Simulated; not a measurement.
# BH3P2: interaction energy of a dimer with the counterpoise correction

The task is the interaction energy of a dimer with the counterpoise correction, for BH3P2. SMILES: B1PP1.

Computed with an electronic-structure code, driven from Python. Level of theory: B3LYP+D3(BJ)/def2-SVPD.

## Step 1: Starting point

Bond lengths: B1–P2 2.003 Å, B1–P3 1.943 Å, P2–P3 2.042 Å, B1–H4 1.145 Å, P2–H5 1.467 Å, P3–H6 1.450 Å. Angles: B1–P2–P3 57.4°, B1–P2–H5 91.2°, P3–P2–H5 95.3°, P2–B1–P3 62.3°, P2–B1–H4 145.6°, P3–B1–H4 151.8°, B1–P3–P2 60.3°, B1–P3–H6 95.8°, P2–P3–H6 94.8°.

No structure file is read: the coordinates are typed or built in the script.

## Step 2: The code

File bh3p2.py:

```python
"""Interaction energy of two BH3P2 molecules, with the counterpoise correction."""

import dft as az

FIRST = [
    ("B", (-0.7421, -0.4348, -0.389)),
    ("P", (0.7023, 0.9502, -0.4739)),
    ("P", (0.4777, -0.3092, 1.1181)),
    ("H", (-1.6709, -0.8644, -0.9028)),
    ("H", (1.5679, 0.0464, -1.2403)),
    ("H", (-0.3349, 0.612, 1.888)),
]
SECOND = [
    ("B", (-4.4535, 1.4287, -3.7349)),
    ("P", (-5.2807, 2.2867, -2.1252)),
    ("P", (-3.2622, 2.2422, -2.4333)),
    ("H", (-4.6455, 0.8151, -4.6825)),
    ("H", (-5.5029, 3.5344, -2.865)),
    ("H", (-3.0475, 1.0365, -1.6575)),
]

def energy(atoms, ghosts=()):
    molecule = az.Crystal.molecule()
    for symbol, xyz in atoms:
        molecule = molecule.atom(symbol, xyz)
    calc = (
        molecule.calculation()
        .basis(gaussian="def2-SVPD")
        .functional("b3lyp", dispersion="d3bj")
    )
    deck = calc.input()
    if ghosts:
        deck = deck.set(az.key.basis.gaussian.ghost_atoms, [{"symbol": s, "position_ang": list(xyz)} for s, xyz in ghosts])
    return az.Session.from_dict(deck).plan().execute().report["free_energy_ev"]

# ghost atoms carry the functions of the partner
both = energy(FIRST + SECOND)
alone = energy(FIRST) + energy(SECOND)
ghosted = energy(FIRST, SECOND) + energy(SECOND, FIRST)
print(f"dimer {both:.6f} eV")
print(f"interaction, uncorrected   {23.060548 * (both - alone):8.3f} kcal/mol")
print(f"interaction, counterpoise  {23.060548 * (both - ghosted):8.3f} kcal/mol")
print(f"basis-set superposition    {23.060548 * (alone - ghosted):8.3f} kcal/mol")
```

## Step 3: The calls as engine input

The engine receives this input (first run):

```yaml
crystal:
  periodic: [false, false, false]
  atoms:
    - { symbol: B, position_ang: [-0.7421, -0.4348, -0.389] }
    - { symbol: P, position_ang: [0.7023, 0.9502, -0.4739] }
    - { symbol: P, position_ang: [0.4777, -0.3092, 1.1181] }
    - { symbol: H, position_ang: [-1.6709, -0.8644, -0.9028] }
    - { symbol: H, position_ang: [1.5679, 0.0464, -1.2403] }
    - { symbol: H, position_ang: [-0.3349, 0.612, 1.888] }
    - { symbol: B, position_ang: [-4.4535, 1.4287, -3.7349] }
    - { symbol: P, position_ang: [-5.2807, 2.2867, -2.1252] }
    - { symbol: P, position_ang: [-3.2622, 2.2422, -2.4333] }
    - { symbol: H, position_ang: [-4.6455, 0.8151, -4.6825] }
    - { symbol: H, position_ang: [-5.5029, 3.5344, -2.865] }
    - { symbol: H, position_ang: [-3.0475, 1.0365, -1.6575] }
basis:
  gaussian:
    orbitals: def2-SVPD
hamiltonian:
  xc: b3lyp
  dispersion: d3bj
```

## Step 4: Running it

Run with:

```
$ python bh3p2.py
```

The log of the run:

```text
dimer -38592.276586 eV
interaction, uncorrected     -1.469 kcal/mol
interaction, counterpoise    -0.911 kcal/mol
basis-set superposition       0.558 kcal/mol
```

Wall time 40 s (1 thread of Arm Neoverse V1, shared host); peak memory 0.53 GiB.

## Step 5: What changed from run to run

The engine's inputs for some of the other runs:

Run 2, against run 1:

```diff
@@ -10,6 +9,0 @@
-    - { symbol: B, position_ang: [-4.4535, 1.4287, -3.7349] }
-    - { symbol: P, position_ang: [-5.2807, 2.2867, -2.1252] }
-    - { symbol: P, position_ang: [-3.2622, 2.2422, -2.4333] }
-    - { symbol: H, position_ang: [-4.6455, 0.8151, -4.6825] }
-    - { symbol: H, position_ang: [-5.5029, 3.5344, -2.865] }
-    - { symbol: H, position_ang: [-3.0475, 1.0365, -1.6575] }
```

Run 4, against run 1:

```diff
@@ -10,6 +9,0 @@
-    - { symbol: B, position_ang: [-4.4535, 1.4287, -3.7349] }
-    - { symbol: P, position_ang: [-5.2807, 2.2867, -2.1252] }
-    - { symbol: P, position_ang: [-3.2622, 2.2422, -2.4333] }
-    - { symbol: H, position_ang: [-4.6455, 0.8151, -4.6825] }
-    - { symbol: H, position_ang: [-5.5029, 3.5344, -2.865] }
-    - { symbol: H, position_ang: [-3.0475, 1.0365, -1.6575] }
@@ -18,0 +13,7 @@
+    ghost_atoms:
+      - { symbol: B, position_ang: [-4.4535, 1.4287, -3.7349] }
+      - { symbol: P, position_ang: [-5.2807, 2.2867, -2.1252] }
+      - { symbol: P, position_ang: [-3.2622, 2.2422, -2.4333] }
+      - { symbol: H, position_ang: [-4.6455, 0.8151, -4.6825] }
+      - { symbol: H, position_ang: [-5.5029, 3.5344, -2.865] }
+      - { symbol: H, position_ang: [-3.0475, 1.0365, -1.6575] }
```

Run 5, against run 1:

```diff
@@ -4,6 +3,0 @@
-    - { symbol: B, position_ang: [-0.7421, -0.4348, -0.389] }
-    - { symbol: P, position_ang: [0.7023, 0.9502, -0.4739] }
-    - { symbol: P, position_ang: [0.4777, -0.3092, 1.1181] }
-    - { symbol: H, position_ang: [-1.6709, -0.8644, -0.9028] }
-    - { symbol: H, position_ang: [1.5679, 0.0464, -1.2403] }
-    - { symbol: H, position_ang: [-0.3349, 0.612, 1.888] }
@@ -18,0 +13,7 @@
+    ghost_atoms:
+      - { symbol: B, position_ang: [-0.7421, -0.4348, -0.389] }
+      - { symbol: P, position_ang: [0.7023, 0.9502, -0.4739] }
+      - { symbol: P, position_ang: [0.4777, -0.3092, 1.1181] }
+      - { symbol: H, position_ang: [-1.6709, -0.8644, -0.9028] }
+      - { symbol: H, position_ang: [1.5679, 0.0464, -1.2403] }
+      - { symbol: H, position_ang: [-0.3349, 0.612, 1.888] }
```

## Step 6: What each run gave

One row for each of the 5 runs:

```
run  system  ghost atoms  energy (eV)  SCF cycles  CPU time (s)
  1  B2H6P4      not set  -38592.2766          19            15
  2   BH3P2      not set  -19296.1063          16           2.7
  3   BH3P2      not set  -19296.1066          16           2.8
  4   BH3P2  a list of 6  -19296.1167          16           9.1
  5   BH3P2  a list of 6  -19296.1204          16           9.9
```

Totals carry meaning only in balanced differences at one level of theory.

## Step 7: Summary of results

| quantity | value |
| --- | --- |
| interaction energy, uncorrected | -1.469 kcal/mol |
| interaction energy, counterpoise | -0.911 kcal/mol |
| runs compared | 5 |

The counterpoise correction takes away 38 % of the apparent binding. Uncorrected it is -1.469 kcal/mol, with the counterpoise correction -0.911 kcal/mol; the difference, 0.56 kcal/mol, is the superposition error. Caveats:
- The dimer is a generated trial pose of unrelaxed monomers, not a minimum, so the figure is no binding energy, and the basis set is small.
- b3lyp holds the VWN-RPA fit, as in Gaussian; the form of ORCA and Turbomole is b3lyp5.
